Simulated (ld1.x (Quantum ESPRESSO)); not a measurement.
# Pseudopotential generation for selenium: TM, PBE

Do these settings give a usable potential? It is generated, then checked for transferability, scattering, ghosts and hardness.

Method: ld1.x (Quantum ESPRESSO) 7.5, PBE, scalar-relativistic.

### 1 The atom and the settings

Typed settings, in words:

```json
{
  "element": "selenium (Se, Z = 34)",
  "type": "norm-conserving Troullier–Martins (Kleinman–Bylander form)",
  "frozen core": "[Ne]",
  "valence charge": "24",
  "reference configuration": "3s2 3p6 3d10 4s2 4p4",
  "partial waves": "3p (bound): rc 0.90 bohr; 3d (bound): rc 0.85 bohr; 3s (bound): rc 0.60 bohr",
  "occupied shells without a wave": "4p, 4s",
  "local potential": "the s channel",
  "core correction": "a·sin(br)/r model core, default radius (core density twice the valence density)"
}
```

### 2 Generating the potential

Se.in

```
 &input
   title='Se', zed=34., rel=1, dft='PBE', iswitch=3,
   config='[Ar] 3d10 4s2 4p4',
   nld=3, rlderiv=1.00, eminld=-18.0, emaxld=5.0, deld=0.04
 /
 &inputp
   pseudotype=2, tm=.true., lloc=0,
   nlcc=.true.,
   file_pseudopw='Se.UPF', file_wfcaegen='ae.wfc', file_wfcncgen='nc.wfc', file_beta='beta', file_chi='chi'
 /
3
3P  2  1   6.00   0.00  0.90  0.90  0.0
3D  3  2  10.00   0.00  0.85  0.85  0.0
3S  1  0   2.00   0.00  0.60  0.60  0.0
 &test
   configts(1)='3s2 3p6 3d10 4s2 4p4'
 /
```

On the command line:

```console
ld1.x < Se.in > Se.out
```

Output in Se.out (without the banner and most projector matrices):

```text
     Program LD1 v.7.5
     --------------------------- All-electron run ----------------------------

     Se
     scalar relativistic calculation

     atomic number is 34.00
     dft =PBE   lsd =0 sic =0 latt =0  beta=0.20 tr2=1.0E-14
     Exchange-correlation= PBE
                           (   1   4   3   4   0   0   0)
     mesh =1211 r(mesh) =  99.34906 a.u. xmin = -7.00 dx = 0.01250
     1 Ry =  13.60569312 eV, c = 137.03599908

     n l     nl                  e(Ry)          e(Ha)          e(eV)
     1 0     1S 1( 2.00)      -919.1109      -459.5554    -12505.1404
     2 0     2S 1( 2.00)      -118.1270       -59.0635     -1607.1992
     2 1     2P 1( 6.00)      -103.8987       -51.9494     -1413.6139
     3 0     3S 1( 2.00)       -15.6929        -7.8465      -213.5132
     3 1     3P 1( 6.00)       -11.2438        -5.6219      -152.9802
     3 2     3D 1(10.00)        -3.9046        -1.9523       -53.1252
     4 0     4S 1( 2.00)        -1.2706        -0.6353       -17.2871
     4 1     4P 1( 4.00)        -0.4786        -0.2393        -6.5114

     final scf error:  7.2E-15 reached in  37 iterations

     Etot =   -4859.930912 Ry,   -2429.965456 Ha,  -66122.728588 eV

     Ekin =    4959.210068 Ry,    2479.605034 Ha,   67473.490323 eV
     Encl =  -11716.142983 Ry,   -5858.071491 Ha, -159406.246009 eV
     Eh   =    2072.608841 Ry,    1036.304420 Ha,   28199.279851 eV
     Exc  =    -175.606838 Ry,     -87.803419 Ha,   -2389.252753 eV

     normalization and overlap integrals

     s(1S/1S) =  1.000000  <r> =   0.0441  <r2> =    0.0026  r(max) =   0.0287
     s(2S/2S) =  1.000000  <r> =   0.1959  <r2> =    0.0453  r(max) =   0.1651
     s(2P/2P) =  1.000000  <r> =   0.1711  <r2> =    0.0359  r(max) =   0.1318
     s(3S/3S) =  1.000000  <r> =   0.5740  <r2> =    0.3794  r(max) =   0.5021
     s(3P/3P) =  1.000000  <r> =   0.5896  <r2> =    0.4078  r(max) =   0.5021
     s(3D/3D) =  1.000000  <r> =   0.6306  <r2> =    0.4978  r(max) =   0.4544
     s(4S/4S) =  1.000000  <r> =   1.7954  <r2> =    3.7077  r(max) =   1.5085
     s(4P/4P) =  1.000000  <r> =   2.3024  <r2> =    6.2781  r(max) =   1.8196

     ------------------------ End of All-electron run ------------------------

     --------------------- Generating NC pseudopotential ---------------------

      Generating local pot.: lloc=0, matching radius rcloc =   0.6000

      Computing core charge for nlcc:

       r > 0.26 : true rho core
       r < 0.26 : rho core = a sin(br)/r    a= 134.57  b=  10.05

      Integrated core pseudo-charge :  10.84

      Wfc   3P  rcut= 0.904  Using Troullier-Martins method

      Wfc   3D  rcut= 0.860  Using Troullier-Martins method

     ------------------- End of pseudopotential generation -------------------

     [... the all-electron block is printed once more ...]


     Computing logarithmic derivative in   1.00492
     Computing logarithmic derivative in   1.00492
     Computing the partial wave expansion
       no projector for channel:   0
     R is outside the sphere for l=    1 j= 0.00
     R is outside the sphere for l=    2 j= 0.00

     ---------------------- Testing the pseudopotential ----------------------

     Se
     scalar relativistic calculation

     atomic number is 34.00   valence charge is 24.00
     dft =PBE   lsd =0 sic =0 latt =0  beta=0.20 tr2=1.0E-14
     mesh =1211 r(mesh) =  99.34906 xmin = -7.00 dx = 0.01250

     n l     nl             e AE (Ry)        e PS (Ry)    De AE-PS (Ry)
     1 0     3S   1( 2.00)      -15.69293      -15.69364        0.00070
     2 1     3P   1( 6.00)      -11.24384      -11.24389        0.00005
     3 2     3D   1(10.00)       -3.90463       -3.90470        0.00007
     2 0     4S   1( 2.00)       -1.27058       -1.28850        0.01792  !
     3 1     4P   1( 4.00)       -0.47858       -0.48384        0.00527  !

     eps = 7.4E-15  iter = 23

     Etot =   -4859.930912 Ry,   -2429.965456 Ha,  -66122.728588 eV
     Etotps =  -772.704552 Ry,    -386.352276 Ha,  -10513.181013 eV

     Ekin =     453.787240 Ry,     226.893620 Ha,    6174.089936 eV
     Encl =   -1558.654847 Ry,    -779.327424 Ha,  -21206.579537 eV
     Ehrt =     615.100656 Ry,     307.550328 Ha,    8368.870759 eV
     Ecxc =     -94.695763 Ry,     -47.347882 Ha,   -1288.401497 eV
     (Ecc =     -30.769881 Ry,     -15.384941 Ha,    -418.645561 eV)
     Epseu=    -188.241838 Ry,     -94.120919 Ha,   -2561.160675 eV

     ---------------------- End of pseudopotential test ----------------------
```

It took 2.3 s on 1 thread, shared host. (Generation and the later configuration tests together.)

Partial waves on a coarse radial grid (AE all-electron, PS pseudo):

```csv
r (bohr),3d AE,3d PS
0.045,0.0343,0.0067
0.090,0.1734,0.0510
0.135,0.3830,0.1587
0.180,0.6093,0.3354
0.225,0.8156,0.5643
0.270,0.9838,0.8116
0.315,1.1084,1.0383
0.360,1.1910,1.2125
0.405,1.2365,1.3183
0.450,1.2511,1.3570
0.495,1.2417,1.3422
0.540,1.2141,1.2924
0.585,1.1735,1.2248
0.630,1.1240,1.1520
0.675,1.0689,1.0810
0.720,1.0105,1.0143
0.765,0.9507,0.9514
0.810,0.8910,0.8910
0.855,0.8322,0.8322
0.900,0.7752,0.7752
0.945,0.7204,0.7204
0.990,0.6682,0.6682
1.035,0.6187,0.6187
1.080,0.5720,0.5720
1.125,0.5282,0.5282
1.170,0.4873,0.4873
```

(Continued in part 2 of 2.)
